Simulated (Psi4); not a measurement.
# MP2/def2-SVPD (core potential) run of [AuCl2]− (SMILES [Cl][Au-][Cl])

Aim: the vertical singlet–triplet gap of [AuCl2]− at MP2/def2-SVPD (core potential), from 2 runs. 

The results are computed with Psi4 1.11.

1 further run of the same task is left out (set aside as unsound or not needed).

## 1. The structure to begin with

[AuCl2]−: 3 atoms, total charge -1, spin state singlet. As SMILES, `[Cl][Au-][Cl]`. Geometry: a GFN2-xTB relaxation, a rough one for these elements and not checked as a minimum.

Bond lengths: Au1–Cl2 2.273 Å, Au1–Cl3 2.273 Å. Angles: Cl2–Au1–Cl3 179.8°.

## 2. A single-point energy at MP2/def2-SVPD (core potential)

File input.inp:

```
memory 1600 mb

molecule m {
  -1 1
  Au     0.002030     0.001170     0.000160
  Cl    -0.017980    -0.021870     2.272750
  Cl     0.015950     0.020690    -2.272910
  units angstrom
  symmetry c1
  no_reorient
  no_com
}

set basis def2-SVPD
set puream true
set e_convergence 1e-09
set d_convergence 1e-08
set scf_type pk
set num_frozen_docc 10
set mp2_type conv

energy("mp2")
```

Started as:

```sh
$ psi4 input.inp input.out -n 1
```

input.out:

```text
Psi4 1.11 release

   => Loading Basis Set <=

    Name: DEF2-SVPD
    Role: ORBITAL
    Keyword: BASIS

    !!!  WARNING: ECP capability is in beta. Please check occupations closely.  !!!

         ---------------------------------------------------------
                                   SCF
                              RHF Reference
                        1 Threads,   1525 MiB Core
         ---------------------------------------------------------

  ==> Geometry <==

    Molecular point group: c1
    Full point group: C1

    Geometry (in Angstrom), charge = -1, multiplicity = 1:

       Center              X                  Y                   Z               Mass
    ------------   -----------------  -----------------  -----------------  -----------------
         AU           0.002030000000     0.001170000000     0.000160000000   196.966568790000
         CL          -0.017980000000    -0.021870000000     2.272750000000    34.968852682000
         CL           0.015950000000     0.020690000000    -2.272910000000    34.968852682000

  Running in c1 symmetry.

  Rotational constants: A =  14293.99613  B =      0.04665  C =      0.04665 [cm^-1]
  Rotational constants: A = 428523223.53930  B =   1398.65192  C =   1398.64736 [MHz]
  Nuclear repulsion =  184.036726395266101

  Charge       = -1
  Multiplicity = 1
  Electrons    = 54
  Nalpha       = 27
  Nbeta        = 27

  ==> Algorithm <==

  SCF Algorithm Type is PK.
  DIIS enabled.
  MOM disabled.
  Fractional occupation disabled.
  Guess Type is SAD.
  Energy threshold   = 1.00e-09
  Density threshold  = 1.00e-08
  Integral threshold = 1.00e-12

  ==> Primary Basis <==

  Basis Set: DEF2-SVPD
    Blend: DEF2-SVPD
    Number of shells: 35
    Number of basis functions: 89
    Number of Cartesian functions: 98
    Spherical Harmonics?: true
    Max angular momentum: 3

  Core potential: DEF2-SVPD
    Number of shells: 4
    Number of ECP primitives: 14
    Number of ECP core electrons: 60
    Max angular momentum: 3

  ==> Integral Setup <==

  Using in-core PK algorithm.
   Calculation information:
      Number of atoms:                   3
      Number of AO shells:              35
      Number of primitives:             62
      Number of atomic orbitals:        98
      Number of basis functions:        89

      Integral cutoff                 1.00e-12
      Number of threads:                 1

  Performing in-core PK
  Using 16044030 doubles for integral storage.
  We computed 173263 shell quartets total.
  Whereas there are 198765 unique shell quartets.

  ==> DiskJK: Disk-Based J/K Matrices <==

    J tasked:                  Yes
    K tasked:                  Yes
    wK tasked:                  No
    Memory [MiB]:             1144
    Schwarz Cutoff:          1E-12

  Minimum eigenvalue in the overlap matrix is 1.1692356268E-03.
  Reciprocal condition number of the overlap matrix is 2.4547368678E-04.
    Using symmetric orthogonalization.

  ==> Pre-Iterations <==

  SCF Guess: Superposition of Atomic Densities via on-the-fly atomic UHF (no occupation information).

   -------------------------
    Irrep   Nso     Nmo
   -------------------------
     A         89      89
   -------------------------
    Total      89      89
   -------------------------

  ==> Iterations <==

                        Total Energy        Delta E     RMS |[F,P]|

   @RHF iter SAD: -1052.93899029081831   -1.05294e+03   0.00000e+00
   @RHF iter   1: -1053.59098039867990   -6.51990e-01   3.73278e-03 ADIIS/DIIS
   @RHF iter   2: -1053.66804914011504   -7.70687e-02   1.71021e-03 ADIIS/DIIS
   @RHF iter   3: -1053.67965747787457   -1.16083e-02   3.71050e-04 ADIIS/DIIS
   @RHF iter   4: -1053.68220112779295   -2.54365e-03   1.09750e-04 ADIIS/DIIS
   @RHF iter   5: -1053.68247682713718   -2.75699e-04   2.00698e-05 DIIS
   @RHF iter   6: -1053.68248236101226   -5.53388e-06   5.67507e-06 DIIS
   @RHF iter   7: -1053.68248248492796   -1.23916e-07   1.30307e-06 DIIS
   @RHF iter   8: -1053.68248249631984   -1.13919e-08   3.06148e-07 DIIS
   @RHF iter   9: -1053.68248249719818   -8.78345e-10   6.53378e-08 DIIS
   @RHF iter  10: -1053.68248249723570   -3.75167e-11   2.66714e-08 DIIS
   @RHF iter  11: -1053.68248249724093   -5.22959e-12   4.72326e-09 DIIS
  Energy and wave function converged.

  ==> Post-Iterations <==

    Orbital Energies [Eh]
    ---------------------

    Doubly Occupied:

       1A   -104.588755     2A   -104.588721     3A    -10.348244
       4A    -10.348213     5A     -7.822729     6A     -7.822694
       7A     -7.821034     8A     -7.821034     9A     -7.821003
      10A     -7.821003    11A     -4.551942    12A     -2.597103
      13A     -2.581957    14A     -2.581957    15A     -0.870343
      16A     -0.854842    17A     -0.395658    18A     -0.359106
      19A     -0.359105    20A     -0.301108    21A     -0.301108
      22A     -0.275865    23A     -0.267179    24A     -0.267179
      25A     -0.217002    26A     -0.214681    27A     -0.214680

    Virtual:

      28A      0.217188    29A      0.227841    30A      0.259730
      31A      0.259730    32A      0.309893    33A      0.320671
      34A      0.320672    35A      0.320939    36A      0.320941
      37A      0.339700    38A      0.402444    39A      0.447876
      40A      0.504302    41A      0.504302    42A      0.506443
      43A      0.506443    44A      0.519549    45A      0.519550
      46A      0.522395    47A      0.557085    48A      0.557093
      49A      0.601084    50A      0.658604    51A      0.658604
      52A      0.711404    53A      0.747738    54A      0.845448
      55A      0.845448    56A      1.034860    57A      1.034861
      58A      1.096576    59A      1.229495    60A      1.243564
      61A      1.382720    62A      1.416739    63A      1.416742
      64A      1.417105    65A      1.417105    66A      1.421845
      67A      1.421845    68A      1.457240    69A      1.457241
      70A      1.478642    71A      1.478643    72A      1.590594
      73A      1.590594    74A      1.607067    75A      1.792192
      76A      1.844921    77A      1.931946    78A      1.931954
      79A      2.008070    80A      2.008070    81A      2.010795
      82A      2.010795    83A      2.090623    84A      2.090625
      85A      2.198305    86A      2.448983    87A      2.990152
      88A     43.670041    89A    203.077056

    Final Occupation by Irrep:
              A
    DOCC [    27 ]
    NA   [    27 ]
    NB   [    27 ]

  @RHF Final Energy: -1053.68248249724093

   => Energetics <=

    Nuclear Repulsion Energy =            184.0367263952661006
    One-Electron Energy =               -1887.4099194988439194
    Two-Electron Energy =                 649.6907106063368929
    Total Energy =                      -1053.6824824972409260

Computation Completed

Properties will be evaluated at   0.000000,   0.000000,   0.000000 [a0]

Properties computed using the SCF density matrix

 Multipole Moments:

 ------------------------------------------------------------------------------------
     Multipole            Electronic (a.u.)      Nuclear  (a.u.)        Total (a.u.)
 ------------------------------------------------------------------------------------

 L = 1.  Multiply by 2.5417464519 to convert [e a0] to [Debye]
 Dipole X            :         -0.0056524            0.0076723            0.0020199
 Dipole Y            :         -0.0029291            0.0041007            0.0011716
 Dipole Z            :         -0.0000029            0.0006047            0.0006018
 Magnitude           :                                                    0.0024114

 ------------------------------------------------------------------------------------

	total time  =          1 seconds =       0.02 minutes
 MINTS: Wrapper to libmints.

   Calculation information:
      Number of threads:                 1
      Number of atoms:                   3
      Number of AO shells:              35
      Number of SO shells:              35
      Number of primitives:             62
      Number of atomic orbitals:        98
      Number of basis functions:        89

      Number of irreps:                  1
      Integral cutoff                 1.00e-12
      Number of functions per irrep: [  89 ]

 OEINTS: Overlap, kinetic, potential, dipole, and quadrupole integrals
         stored in file 35.

      Computing two-electron integrals...done
      Computed 6684486 non-zero two-electron integrals.
        Stored in file 33.

  Module OCC Options:
  ----------------------------------------------------------------------------
  ACTIVE                        => (empty)
  BASIS_RELATIVISTIC            => (empty)
  BENCH                         => (empty)
  CACHELEVEL                    => (empty)
  CCL_ENERGY                    => (empty)
  CC_MAXITER                    => (empty)
  CC_TYPE                       => (empty)
  CEPA_OS_SCALE                 => (empty)
  CEPA_SOS_SCALE                => (empty)
  CEPA_SS_SCALE                 => (empty)
  CEPA_TYPE                     => (empty)
  CI_TYPE                       => (empty)
  CUBEPROP_BASIS_FUNCTIONS      => (empty)
  CUBEPROP_FILEPATH             => (empty)
  CUBEPROP_ISOCONTOUR_THRESHOLD => (empty)
  CUBEPROP_ORBITALS             => (empty)
  CUBEPROP_TASKS                => (empty)
  CUBIC_BASIS_TOLERANCE         => (empty)
  CUBIC_BLOCK_MAX_POINTS        => (empty)
  CUBIC_GRID_OVERAGE            => (empty)
  CUBIC_GRID_SPACING            => (empty)
  CUTOFF                        => (empty)
  DDX                           => (empty)
  DEBUG                         => (empty)
  DERTYPE                       => (empty)
  DF_BASIS_CC                   => (empty)
  DIE_IF_NOT_CONVERGED          => (empty)
  DIIS_MAX_VECS                 => (empty)
  DIIS_MIN_VECS                 => (empty)
  DKH_ORDER                     => (empty)
  DOCC                          => (empty)
  DO_DIIS                       => (empty)
  DO_LEVEL_SHIFT                => (empty)
  DO_SCS                        => (empty)
  DO_SOS                        => (empty)
  E3_SCALE                      => (empty)
  EA_POLES                      => (empty)
  EKT_EA                        => (empty)
  EKT_IP                        => (empty)
  EP_EA_POLES                   => (empty)
  EP_IP_POLES                   => (empty)
  EP_MAXITER                    => (empty)
  EXTERNAL_POTENTIAL_SYMMETRY   => (empty)
  E_CONVERGENCE                 => 1e-09           !
  FREEZE_CORE                   => (empty)
  FREEZE_CORE_POLICY            => (empty)
  FROZEN_DOCC                   => (empty)
  FROZEN_UOCC                   => (empty)
  INTEGRAL_PACKAGE              => (empty)
  IP_POLES                      => (empty)
  LEVEL_SHIFT                   => (empty)
  LITERAL_CFOUR                 => (empty)
  LS_THC_BASIS_TOLERANCE        => (empty)
  LS_THC_DF                     => (empty)
  LS_THC_PRUNING_SCHEME         => (empty)
  LS_THC_RADIAL_POINTS          => (empty)
  LS_THC_SPHERICAL_POINTS       => (empty)
  LS_THC_S_EPSILON              => (empty)
  LS_THC_WEIGHTS_TOLERANCE      => (empty)
  MAT_NUM_COLUMN_PRINT          => (empty)
  MAX_MOGRAD_CONVERGENCE        => (empty)
  MAX_RADIAL_MOMENT             => (empty)
  MBIS_D_CONVERGENCE            => (empty)
  MBIS_MAXITER                  => (empty)
  MBIS_PRUNING_SCHEME           => (empty)
  MBIS_RADIAL_POINTS            => (empty)
  MBIS_SPHERICAL_POINTS         => (empty)
  MOGRAD_DAMPING                => (empty)
  MOLDEN_WITH_VIRTUAL           => (empty)
  MO_MAXITER                    => (empty)
  MO_READ                       => (empty)
  MO_STEP_MAX                   => (empty)
  MO_WRITE                      => (empty)
  MP2_OS_SCALE                  => (empty)
  MP2_SOS_SCALE                 => (empty)
  MP2_SOS_SCALE2                => (empty)
  MP2_SS_SCALE                  => (empty)
  MP2_TYPE                      => CONV            !
  MP_TYPE                       => (empty)
  NAT_ORBS                      => (empty)
  NUM_FROZEN_DOCC               => 10              !
  NUM_FROZEN_UOCC               => (empty)
  NUM_GPUS                      => (empty)
  OCC_ORBS_PRINT                => (empty)
  OEPROP                        => (empty)
  OPT_METHOD                    => (empty)
  ORBITAL_OPTIMIZER_PACKAGE     => (empty)
  ORB_OPT                       => FALSE           !
  ORB_RESP_SOLVER               => (empty)
  ORTH_TYPE                     => (empty)
  OS_SCALE                      => (empty)
  PARENT_SYMMETRY               => (empty)
  PCG_BETA_TYPE                 => (empty)
  PCG_CONVERGENCE               => (empty)
  PCG_MAXITER                   => (empty)
  PCM                           => (empty)
  PE                            => (empty)
  PRINT                         => (empty)
  PRINT_NOONS                   => (empty)
  PROPERTIES                    => (empty)
  PROPERTIES_ORIGIN             => (empty)
  PUREAM                        => TRUE            !
  QC_MODULE                     => (empty)
  RAS1                          => (empty)
  RAS2                          => (empty)
  RAS3                          => (empty)
  RAS4                          => (empty)
  RELATIVISTIC                  => (empty)
  RELAXED                       => (empty)
  REMP_A                        => (empty)
  RESTRICTED_DOCC               => (empty)
  RESTRICTED_UOCC               => (empty)
  RMS_MOGRAD_CONVERGENCE        => (empty)
  R_CONVERGENCE                 => (empty)
  SCF_TYPE                      => PK              !
  SCREENING                     => (empty)
  SCS_TYPE                      => (empty)
  SOCC                          => (empty)
  SOS_TYPE                      => (empty)
  SPIN_SCALE_TYPE               => NONE            !
  SS_SCALE                      => (empty)
  SYMMETRIZE                    => (empty)
  TPDM_ABCD_TYPE                => (empty)
  WFN                           => (empty)
  WFN_TYPE                      => OMP2            !
  WRITER_FILE_LABEL             => (empty)
  ZORA_BASIS_TOLERANCE          => (empty)
  ZORA_NR_DEBUG                 => (empty)
  ZORA_PRUNING_SCHEME           => (empty)
  ZORA_RADIAL_POINTS            => (empty)
  ZORA_SPHERICAL_POINTS         => (empty)

 ==============================================================================
 ==============================================================================
 ==============================================================================

                             MP2

 ==============================================================================
 ==============================================================================
 ==============================================================================

	MO spaces per irreps...

	IRREP   FC    OCC   VIR  FV
	==============================
	   A    10    17    62    0
	==============================

	Memory is   1600 MB
	Cost of iabc is     48 MB
	Cost of abcd is    112 MB
	Switching to the incore algorithm for iabc..
	Switching to the incore algorithm for abcd..

	Computing MP2 energy using SCF MOs (Canonical MP2)...
	==============================================================================
	Nuclear Repulsion Energy (a.u.)    :   184.03672639526610
	SCF Energy (a.u.)                  : -1053.68248249724093
	REF Energy (a.u.)                  : -1053.68248249724093
	Alpha-Alpha Contribution (a.u.)    :    -0.10962935535798
	Alpha-Beta Contribution (a.u.)     :    -0.45939560432317
	Beta-Beta Contribution (a.u.)      :    -0.10962935535798
	Scaled_SS Correlation Energy (a.u.):    -0.07308623690532
	Scaled_OS Correlation Energy (a.u.):    -0.55127472518781
	SCS-MP2 Total Energy (a.u.)        : -1054.30684345933423
	SOS-MP2 Total Energy (a.u.)        : -1054.23375722242872
	SCSN-MP2 Total Energy (a.u.)       : -1054.06837782810089
	SCS-MP2-VDW Total Energy (a.u.)    : -1054.38013822613243
	SOS-PI-MP2 Total Energy (a.u.)     : -1054.32563634329335
	MP2 Correlation Energy (a.u.)      :    -0.67865431503913
	MP2 Total Energy (a.u.)            : -1054.36113681228017
	==============================================================================

	total time  =          1 seconds =       0.02 minutes

    Psi4 run time: 0:00:02.59
```

Run time: 3.3 s. Hardware: 1 thread of Intel Xeon 6975P-C (Granite Rapids), shared host; peak memory 0.46 GiB.

(Continued in part 2 of 2.)
